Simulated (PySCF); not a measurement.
# C2H7BO2Si: core binding energies at several levels of theory

How much do the core binding energies of C2H7BO2Si (`OB1COC[SiH2]1`) depend on the level of theory, and what does each level cost?

Programs: PySCF 2.14.0, with density-fitted response routines of our own. Each step states its level of theory. These are calculated values for one molecule in the gas phase, unless marked as measured. Atoms are numbered from 0 throughout.

## 1. The starting structure

13 atoms, charge 0, multiplicity 1; geometry from: GFN2-xTB. The atoms were then displaced at random by about 0.01 Å, so the start is not that level's minimum.

Bonds of the start (Å): O0–B1 1.35, B1–C2 1.61, C2–O3 1.37, O3–C4 1.43, C4–Si5 1.94, Si5–B1 1.98, O0–H6 0.94, C2–H7 1.10, C2–H8 1.13, C4–H9 1.08, C4–H10 1.12, Si5–H11 1.47, Si5–H12 1.49.

## 2. Geometry optimisation at PBE0-D3(BJ)/def2-SVP

What the job is given:

```
{"job": {"xc": "PBE0", "basis": "def2-SVP", "d3": "d3bj", "grid": 1, "shake": 0.01, "kind": "geom"}, "charge": 0, "multiplicity": 1}
O      2.416510     0.618510    -0.140670
B      1.108670     0.291040    -0.138230
C      0.546140    -1.207410     0.036240
O     -0.775740    -1.278460    -0.319210
C     -1.559010    -0.175590     0.154910
Si    -0.517200     1.407300    -0.244560
H      3.074920    -0.042050    -0.061920
H      1.083480    -1.959900    -0.568100
H      0.676970    -1.514040     1.120860
H     -2.527020    -0.233880    -0.318090
H     -1.733830    -0.283560     1.256010
H     -0.805710     2.434680     0.768220
H     -0.982370     1.926490    -1.555790
```

Command:

```bash
> OMP_NUM_THREADS=1 python probes_run.py task.json out
```

The driver reads the jobs from task.json and runs them one after another.

Standard output:

```text
step   0  E = -544.53919810  max force = 0.033655
step   1  E = -544.54455449  max force = 0.008666
step   2  E = -544.54493270  max force = 0.003753
step   3  E = -544.54501565  max force = 0.001526
step   4  E = -544.54504299  max force = 0.001101
step   5  E = -544.54505728  max force = 0.000988
step   6  E = -544.54506503  max force = 0.000768
step   7  E = -544.54507365  max force = 0.000702
step   8  E = -544.54508057  max force = 0.000536
step   9  E = -544.54508514  max force = 0.000441
optimisation converged
```

Run time: 59 s. Hardware: 1 thread of Arm Neoverse V1, shared host; peak memory 0.52 GiB.

Along the way:

```csv
step,energy from step 0 (eV),largest force component (eV/Å)
0,0.0000,1.7306
1,-0.1458,0.4456
2,-0.1560,0.1930
3,-0.1583,0.0785
4,-0.1590,0.0566
5,-0.1594,0.0508
6,-0.1596,0.0395
7,-0.1599,0.0361
8,-0.1601,0.0276
9,-0.1602,0.0227
```

Close pairs (by a distance rule), those that changed most:

```csv
bond,before (Å),after (Å),change (Å)
B1–Si5,1.975,2.026,+0.051
C2–O3,1.371,1.413,+0.043
O0–H6,0.936,0.965,+0.030
Si5–H11,1.471,1.497,+0.025
C4–H9,1.079,1.100,+0.021
B1–C2,1.610,1.591,-0.019
C2–H8,1.135,1.118,-0.017
O3–C4,1.433,1.417,-0.016
```

The end geometry stands in the next job.

```csv
at the end point,value
point group (found at 0.08 Å tolerance),C1
"rotational constants (GHz, main isotopes)","3.982, 2.645, 1.686"
dipole moment (D),2.24
```

## 3. X-ray photoelectron lines: SCAN, X2C

What the job is given:

```
{"job": {"kind": "xps"}, "charge": 0, "multiplicity": 1}
O      2.357448     0.820830    -0.082986
B      1.087764     0.374441    -0.108717
C      0.631963    -1.149685    -0.154463
O     -0.730091    -1.249954    -0.517843
C     -1.544045    -0.322702     0.179315
Si    -0.670135     1.378154    -0.022202
H      3.020075     0.119481    -0.117947
H      1.208114    -1.766679    -0.866390
H      0.810424    -1.599384     0.853230
H     -2.553101    -0.386456    -0.252865
H     -1.629127    -0.591601     1.254298
H     -0.892263     2.319426     1.119869
H     -1.085912     2.047215    -1.294933
```

With the program's defaults for keys left out, this is: delta-SCF UKS SCAN, pcX-2 on the ionised atom, pcseg-1 elsewhere, spin-free X2C.

Standard output:

```text
ground state, core basis on atom 0 (O), 154 functions
  cycle   1  E = -545.65101353  |g| = 8.57e-01
  cycle   2  E = -545.25545822  |g| = 1.65e+00
  cycle   3  E = -545.78184040  |g| = 1.73e-01
  cycle   4  E = -545.78761745  |g| = 7.15e-02
  cycle   5  E = -545.78896513  |g| = 1.73e-02
  cycle   6  E = -545.78903160  |g| = 8.68e-03
  cycle   7  E = -545.78904549  |g| = 4.24e-03
  cycle   8  E = -545.78904778  |g| = 8.13e-04
  cycle   9  E = -545.78904813  |g| = 2.43e-04
  E(ground) = -545.82976930 Eh
hole in O 1s of atom 0
  cycle   1  E = -525.14675951  |g| = 2.22e+00
  cycle   2  E = -522.34023178  |g| = 2.83e+00
  cycle   3  E = -525.26561566  |g| = 1.20e+00
  cycle   4  E = -525.87935616  |g| = 4.47e-01
  cycle   5  E = -525.94359033  |g| = 1.89e-01
  cycle   6  E = -525.95622372  |g| = 7.00e-02
  cycle   7  E = -525.95873592  |g| = 1.29e-02
  cycle   8  E = -525.95881601  |g| = 4.92e-03
  cycle   9  E = -525.95882985  |g| = 1.48e-03
  cycle  10  E = -525.95883064  |g| = 6.72e-04
  cycle  11  E = -525.95883190  |g| = 1.57e-04
  E(ion) = -526.00111538 Eh   <S^2> = 0.7617   hole on atom = 1.000   binding energy = 539.565 eV
ground state, core basis on atom 1 (B), 154 functions
  cycle   1  E = -545.75366419  |g| = 9.63e-02
  cycle   2  E = -545.74989915  |g| = 1.64e-01
  cycle   3  E = -545.75503227  |g| = 1.45e-02
  cycle   4  E = -545.75505911  |g| = 7.88e-03
  cycle   5  E = -545.75507637  |g| = 1.24e-03
  cycle   6  E = -545.75507838  |g| = 5.21e-04
  cycle   7  E = -545.75507789  |g| = 1.03e-04
  E(ground) = -545.79962849 Eh
hole in B 1s of atom 1
  cycle   1  E = -538.12416374  |g| = 1.17e+00
  cycle   2  E = -535.95084485  |g| = 2.16e+00
  cycle   3  E = -538.24990047  |g| = 7.87e-01
  cycle   4  E = -538.47764434  |g| = 3.71e-01
  cycle   5  E = -538.52417917  |g| = 1.99e-01
  cycle   6  E = -538.53710281  |g| = 7.95e-02
  cycle   7  E = -538.54006136  |g| = 1.53e-02
  cycle   8  E = -538.54015262  |g| = 7.75e-03
  cycle   9  E = -538.54018526  |g| = 2.91e-03
  cycle  10  E = -538.54019280  |g| = 1.09e-03
  cycle  11  E = -538.54019416  |g| = 6.94e-04
  cycle  12  E = -538.54019388  |g| = 2.76e-04
  E(ion) = -538.58453841 Eh   <S^2> = 0.7814   hole on atom = 1.000   binding energy = 196.333 eV
ground state, core basis on atom 2 (C), 154 functions
  cycle   1  E = -545.76118055  |g| = 5.66e-02
  cycle   2  E = -545.76117828  |g| = 1.37e-02
  cycle   3  E = -545.76112390  |g| = 2.10e-02
  cycle   4  E = -545.76122020  |g| = 2.89e-03
  cycle   5  E = -545.76122320  |g| = 7.05e-04
  cycle   6  E = -545.76122172  |g| = 9.32e-05
  E(ground) = -545.80497199 Eh
hole in C 1s of atom 2
  cycle   1  E = -534.48492026  |g| = 1.51e+00
  cycle   2  E = -533.23339078  |g| = 2.16e+00
  cycle   3  E = -534.96853618  |g| = 4.35e-01
  cycle   4  E = -535.00741413  |g| = 3.27e-01
  cycle   5  E = -535.04634662  |g| = 9.66e-02
  cycle   6  E = -535.04963678  |g| = 2.97e-02
  cycle   7  E = -535.05006636  |g| = 8.82e-03
  cycle   8  E = -535.05011530  |g| = 3.17e-03
  cycle   9  E = -535.05012222  |g| = 2.25e-03
  cycle  10  E = -535.05012562  |g| = 1.51e-03
  cycle  11  E = -535.05012757  |g| = 3.47e-04
  E(ion) = -535.09221996 Eh   <S^2> = 0.7730   hole on atom = 1.000   binding energy = 291.509 eV
ground state, core basis on atom 3 (O), 154 functions
  cycle   1  E = -545.78906678  |g| = 9.36e-02
  cycle   2  E = -545.78878898  |g| = 4.52e-02
  cycle   3  E = -545.78853548  |g| = 5.92e-02
  cycle   4  E = -545.78919646  |g| = 4.64e-03
  cycle   5  E = -545.78920264  |g| = 7.05e-04
  cycle   6  E = -545.78919982  |g| = 2.41e-04
  E(ground) = -545.83135876 Eh
hole in O 1s of atom 3
  cycle   1  E = -525.18600877  |g| = 2.23e+00
  cycle   2  E = -524.37108071  |g| = 2.40e+00
  cycle   3  E = -525.90746776  |g| = 5.31e-01
  cycle   4  E = -525.95801749  |g| = 3.66e-01
  cycle   5  E = -526.01068324  |g| = 1.23e-01
  cycle   6  E = -526.01615422  |g| = 3.08e-02
  cycle   7  E = -526.01662015  |g| = 8.04e-03
  cycle   8  E = -526.01664859  |g| = 2.14e-03
  cycle   9  E = -526.01665281  |g| = 7.95e-04
  cycle  10  E = -526.01665279  |g| = 2.64e-04
  E(ion) = -526.05905168 Eh   <S^2> = 0.7630   hole on atom = 1.000   binding energy = 538.032 eV
ground state, core basis on atom 4 (C), 154 functions
  cycle   1  E = -545.76174993  |g| = 7.00e-02
  cycle   2  E = -545.76084428  |g| = 8.17e-02
  cycle   3  E = -545.76192362  |g| = 2.92e-02
  cycle   4  E = -545.76208586  |g| = 2.48e-03
  cycle   5  E = -545.76208672  |g| = 1.05e-03
  cycle   6  E = -545.76208638  |g| = 1.60e-04
  E(ground) = -545.80535733 Eh
hole in C 1s of atom 4
  cycle   1  E = -534.48592278  |g| = 1.51e+00
  cycle   2  E = -532.91696123  |g| = 2.27e+00
  cycle   3  E = -534.94967487  |g| = 4.91e-01
  cycle   4  E = -535.00809959  |g| = 3.69e-01
  cycle   5  E = -535.05555561  |g| = 1.07e-01
  cycle   6  E = -535.05940781  |g| = 3.29e-02
  cycle   7  E = -535.05992436  |g| = 1.30e-02
  cycle   8  E = -535.05999058  |g| = 7.18e-03
  cycle   9  E = -535.06001591  |g| = 2.29e-03
  cycle  10  E = -535.06002128  |g| = 1.14e-03
  cycle  11  E = -535.06002181  |g| = 4.30e-04
  E(ion) = -535.10156088 Eh   <S^2> = 0.7744   hole on atom = 1.000   binding energy = 291.265 eV
ground state, core basis on atom 5 (Si), 165 functions
  cycle   1  E = -545.85194036  |g| = 2.86e-01
  cycle   2  E = -545.85198416  |g| = 3.11e-02
  cycle   3  E = -545.85189283  |g| = 3.06e-02
  cycle   4  E = -545.85206209  |g| = 1.09e-02
  cycle   5  E = -545.85208442  |g| = 1.93e-03
  cycle   6  E = -545.85208714  |g| = 2.30e-04
  E(ground) = -545.85428732 Eh
hole in Si 1s of atom 5
  cycle   1  E = -476.95190270  |g| = 4.35e+00
  cycle   2  E = -476.86384249  |g| = 2.22e+00
  cycle   3  E = -477.46033989  |g| = 9.96e-01
  cycle   4  E = -477.92809312  |g| = 4.69e-01
  cycle   5  E = -478.00072738  |g| = 1.99e-01
  cycle   6  E = -478.01701777  |g| = 4.11e-02
  cycle   7  E = -478.01762815  |g| = 2.39e-02
  cycle   8  E = -478.01787265  |g| = 6.47e-03
  cycle   9  E = -478.01788317  |g| = 3.60e-03
  cycle  10  E = -478.01789052  |g| = 5.06e-04
  cycle  11  E = -478.01789076  |g| = 2.47e-04
  E(ion) = -478.02728254 Eh   <S^2> = 0.7526   hole on atom = 1.000   binding energy = 1845.667 eV
hole in Si 2p of atom 5
  cycle   1  E = -541.60931924  |g| = 1.24e+00
  cycle   2  E = -541.32283034  |g| = 1.22e+00
  cycle   3  E = -541.83397701  |g| = 4.61e-01
  cycle   4  E = -541.92951378  |g| = 1.60e-01
  cycle   5  E = -541.93722981  |g| = 6.43e-02
  cycle   6  E = -541.93922884  |g| = 1.82e-02
  cycle   7  E = -541.93937754  |g| = 4.39e-03
  cycle   8  E = -541.93938576  |g| = 2.32e-03
  cycle   9  E = -541.93938676  |g| = 6.52e-04
  cycle  10  E = -541.93938783  |g| = 2.61e-04
  E(ion) = -541.95262392 Eh   <S^2> = 0.7528   hole on atom = 1.002   binding energy = 106.170 eV
  2p3/2 = 105.978 eV   2p1/2 = 106.601 eV
```

It took 55 s on 1 thread of Arm Neoverse V1, shared host; peak memory 0.62 GiB.

Binding energies by hole, beside the orbital energy of the ground state; the difference holds orbital relaxation and, for a density functional, its self-interaction error:

```csv
hole,stands for,environment,ΔSCF (eV; 2p as the shell's mean),−ε (eV),⟨S²⟩
O1s on O0,O0,"oxygen bonded to B, H",539.57,517.7,0.762
B1s on B1,B1,"boron bonded to C, O, Si, in a 5-membered ring",196.33,180.7,0.781
C1s on C2,C2,sp3 CH2 bonded to B and O,291.51,274.5,0.773
O1s on O3,O3,ether oxygen,538.03,516.6,0.763
C1s on C4,C4,sp3 CH2 bonded to O and Si,291.27,274.5,0.774
Si1s on Si5,Si5,"silicon bonded to C, B, 2 H, in a 5-membered ring",1845.67,1792.7,0.753
Si2p on Si5,Si5,"silicon bonded to C, B, 2 H, in a 5-membered ring",106.19,95.5,0.753
```

With the spin-orbit splitting: Si5 2p3/2 105.98, 2p1/2 106.60 eV. The table gives each 2p level as the mean over the whole 2p shell (two parts 2p3/2, one part 2p1/2), which differs a little from the single hole in the log.

## 4. Core holes by ΔSCF: B3LYP, X2C

Same as in step 3 but for these lines:

```diff
@@ -1,2 +1,2 @@
-{"job": {"kind": "xps"}, "charge": 0, "multiplicity": 1}
+{"job": {"kind": "xps", "xc": "B3LYP"}, "charge": 0, "multiplicity": 1}
 O      2.357448     0.820830    -0.082986
```

Method: delta-SCF UKS B3LYP, pcX-2 on the ionised atom, pcseg-1 elsewhere, spin-free X2C.

Standard output:

```text
ground state, core basis on atom 0 (O), 154 functions
  cycle   1  E = -545.80078581  |g| = 8.40e-01
  cycle   2  E = -545.53693411  |g| = 1.46e+00
  cycle   3  E = -545.92816979  |g| = 1.07e-01
  cycle   4  E = -545.93018289  |g| = 4.97e-02
  cycle   5  E = -545.93080609  |g| = 1.23e-02
  cycle   6  E = -545.93083728  |g| = 5.55e-03
  cycle   7  E = -545.93084136  |g| = 8.06e-04
  cycle   8  E = -545.93084155  |g| = 2.61e-04
  E(ground) = -545.93019796 Eh
hole in O 1s of atom 0
  cycle   1  E = -525.30182127  |g| = 2.23e+00
  cycle   2  E = -523.04602943  |g| = 2.66e+00
  cycle   3  E = -525.60260417  |g| = 1.04e+00
  cycle   4  E = -526.05309042  |g| = 3.77e-01
  cycle   5  E = -526.10112547  |g| = 1.43e-01
  cycle   6  E = -526.10765331  |g| = 5.23e-02
  cycle   7  E = -526.10899153  |g| = 8.83e-03
  cycle   8  E = -526.10902873  |g| = 2.64e-03
  cycle   9  E = -526.10903194  |g| = 8.70e-04
  cycle  10  E = -526.10903232  |g| = 3.87e-04
  E(ion) = -526.10845931 Eh   <S^2> = 0.7567   hole on atom = 1.000   binding energy = 539.377 eV
ground state, core basis on atom 1 (B), 154 functions
  cycle   1  E = -545.89907988  |g| = 5.22e-02
  cycle   2  E = -545.89846227  |g| = 7.16e-02
  cycle   3  E = -545.89938666  |g| = 1.03e-02
  cycle   4  E = -545.89940499  |g| = 2.67e-03
  cycle   5  E = -545.89940672  |g| = 3.51e-04
  E(ground) = -545.89918763 Eh
hole in B 1s of atom 1
  cycle   1  E = -538.25345013  |g| = 1.18e+00
  cycle   2  E = -536.30543675  |g| = 2.06e+00
  cycle   3  E = -538.42808729  |g| = 7.26e-01
  cycle   4  E = -538.63026464  |g| = 3.08e-01
  cycle   5  E = -538.66633692  |g| = 1.44e-01
  cycle   6  E = -538.67278382  |g| = 6.05e-02
  cycle   7  E = -538.67428034  |g| = 1.11e-02
  cycle   8  E = -538.67432592  |g| = 4.37e-03
  cycle   9  E = -538.67433842  |g| = 1.18e-03
  cycle  10  E = -538.67434068  |g| = 5.72e-04
  cycle  11  E = -538.67434096  |g| = 3.25e-04
  E(ion) = -538.67409441 Eh   <S^2> = 0.7628   hole on atom = 1.000   binding energy = 196.605 eV
ground state, core basis on atom 2 (C), 154 functions
  cycle   1  E = -545.90376157  |g| = 4.43e-02
  cycle   2  E = -545.90369910  |g| = 2.61e-02
  cycle   3  E = -545.90377607  |g| = 1.85e-02
  cycle   4  E = -545.90384597  |g| = 3.72e-03
  cycle   5  E = -545.90384835  |g| = 2.45e-04
  E(ground) = -545.90379200 Eh
hole in C 1s of atom 2
  cycle   1  E = -534.63058481  |g| = 1.51e+00
  cycle   2  E = -533.76482176  |g| = 1.98e+00
  cycle   3  E = -535.13987919  |g| = 3.47e-01
  cycle   4  E = -535.17118230  |g| = 2.17e-01
  cycle   5  E = -535.18826895  |g| = 5.31e-02
  cycle   6  E = -535.18929473  |g| = 1.46e-02
  cycle   7  E = -535.18939911  |g| = 3.38e-03
  cycle   8  E = -535.18940750  |g| = 1.72e-03
  cycle   9  E = -535.18940944  |g| = 1.03e-03
  cycle  10  E = -535.18940979  |g| = 1.93e-04
  E(ion) = -535.18939738 Eh   <S^2> = 0.7613   hole on atom = 1.000   binding energy = 291.554 eV
ground state, core basis on atom 3 (O), 154 functions
  cycle   1  E = -545.93117320  |g| = 6.73e-02
  cycle   2  E = -545.93099360  |g| = 4.12e-02
  cycle   3  E = -545.93106301  |g| = 3.60e-02
  cycle   4  E = -545.93128267  |g| = 2.08e-03
  cycle   5  E = -545.93128266  |g| = 4.84e-04
  E(ground) = -545.93113293 Eh
hole in O 1s of atom 3
  cycle   1  E = -525.34215020  |g| = 2.24e+00
  cycle   2  E = -524.77940347  |g| = 2.30e+00
  cycle   3  E = -526.11740931  |g| = 3.84e-01
  cycle   4  E = -526.15179546  |g| = 1.93e-01
  cycle   5  E = -526.16505844  |g| = 6.93e-02
  cycle   6  E = -526.16677047  |g| = 1.01e-02
  cycle   7  E = -526.16682268  |g| = 2.91e-03
  cycle   8  E = -526.16682731  |g| = 7.98e-04
  cycle   9  E = -526.16682784  |g| = 2.96e-04
  E(ion) = -526.16677064 Eh   <S^2> = 0.7576   hole on atom = 1.000   binding energy = 537.816 eV
ground state, core basis on atom 4 (C), 154 functions
  cycle   1  E = -545.90402859  |g| = 5.25e-02
  cycle   2  E = -545.90369114  |g| = 5.46e-02
  cycle   3  E = -545.90420070  |g| = 1.70e-02
  cycle   4  E = -545.90425154  |g| = 4.36e-03
  cycle   5  E = -545.90425447  |g| = 2.44e-04
  E(ground) = -545.90410608 Eh
hole in C 1s of atom 4
  cycle   1  E = -534.63294298  |g| = 1.51e+00
  cycle   2  E = -533.64443491  |g| = 2.04e+00
  cycle   3  E = -535.15490543  |g| = 3.20e-01
  cycle   4  E = -535.19410026  |g| = 1.20e-01
  cycle   5  E = -535.19921288  |g| = 5.68e-02
  cycle   6  E = -535.20034735  |g| = 1.38e-02
  cycle   7  E = -535.20043640  |g| = 3.27e-03
  cycle   8  E = -535.20044329  |g| = 1.55e-03
  cycle   9  E = -535.20044496  |g| = 9.88e-04
  cycle  10  E = -535.20044516  |g| = 3.22e-04
  E(ion) = -535.20024813 Eh   <S^2> = 0.7619   hole on atom = 1.000   binding energy = 291.267 eV
ground state, core basis on atom 5 (Si), 165 functions
  cycle   1  E = -545.96743309  |g| = 1.63e-01
  cycle   2  E = -545.96750328  |g| = 3.28e-02
  cycle   3  E = -545.96752568  |g| = 2.13e-02
  cycle   4  E = -545.96759878  |g| = 6.25e-03
  cycle   5  E = -545.96760603  |g| = 8.61e-04
  cycle   6  E = -545.96760859  |g| = 2.21e-04
  E(ground) = -545.96747001 Eh
hole in Si 1s of atom 5
  cycle   1  E = -477.10435973  |g| = 4.39e+00
  cycle   2  E = -477.34634117  |g| = 2.06e+00
  cycle   3  E = -477.92593489  |g| = 7.12e-01
  cycle   4  E = -478.13174474  |g| = 3.67e-01
  cycle   5  E = -478.18319916  |g| = 1.25e-01
  cycle   6  E = -478.18958922  |g| = 1.92e-02
  cycle   7  E = -478.18973278  |g| = 1.03e-02
  cycle   8  E = -478.18978066  |g| = 1.61e-03
  cycle   9  E = -478.18978103  |g| = 8.71e-04
  cycle  10  E = -478.18978114  |g| = 1.79e-04
  E(ion) = -478.18964813 Eh   <S^2> = 0.7519   hole on atom = 1.000   binding energy = 1844.328 eV
hole in Si 2p of atom 5
  cycle   1  E = -541.73151101  |g| = 1.23e+00
  cycle   2  E = -541.67913777  |g| = 1.05e+00
  cycle   3  E = -542.02951762  |g| = 2.73e-01
  cycle   4  E = -542.05999354  |g| = 1.25e-01
  cycle   5  E = -542.06525426  |g| = 3.58e-02
  cycle   6  E = -542.06585485  |g| = 8.78e-03
  cycle   7  E = -542.06589296  |g| = 1.06e-03
  cycle   8  E = -542.06589294  |g| = 5.58e-04
  cycle   9  E = -542.06589276  |g| = 2.74e-04
  E(ion) = -542.06575359 Eh   <S^2> = 0.7526   hole on atom = 1.002   binding energy = 106.171 eV
  2p3/2 = 105.980 eV   2p1/2 = 106.599 eV
```

It took 63 s on 1 thread of Arm Neoverse V1, shared host; peak memory 0.7 GiB.

The holes in one table. −ε is the ground-state orbital energy:

```csv
hole,stands for,environment,ΔSCF (eV; 2p as the shell's mean),−ε (eV),⟨S²⟩
O1s on O0,O0,"oxygen bonded to B, H",539.38,521.9,0.757
B1s on B1,B1,"boron bonded to C, O, Si, in a 5-membered ring",196.60,184.3,0.763
C1s on C2,C2,sp3 CH2 bonded to B and O,291.55,277.9,0.761
O1s on O3,O3,ether oxygen,537.82,520.9,0.758
C1s on C4,C4,sp3 CH2 bonded to O and Si,291.27,277.8,0.762
Si1s on Si5,Si5,"silicon bonded to C, B, 2 H, in a 5-membered ring",1844.33,1802.2,0.752
Si2p on Si5,Si5,"silicon bonded to C, B, 2 H, in a 5-membered ring",106.19,98.2,0.753
```

With the spin-orbit splitting: Si5 2p3/2 105.98, 2p1/2 106.60 eV. The table gives each 2p level as the mean over the whole 2p shell (two parts 2p3/2, one part 2p1/2), which differs a little from the single hole in the log.

[end of part 1 of 4]
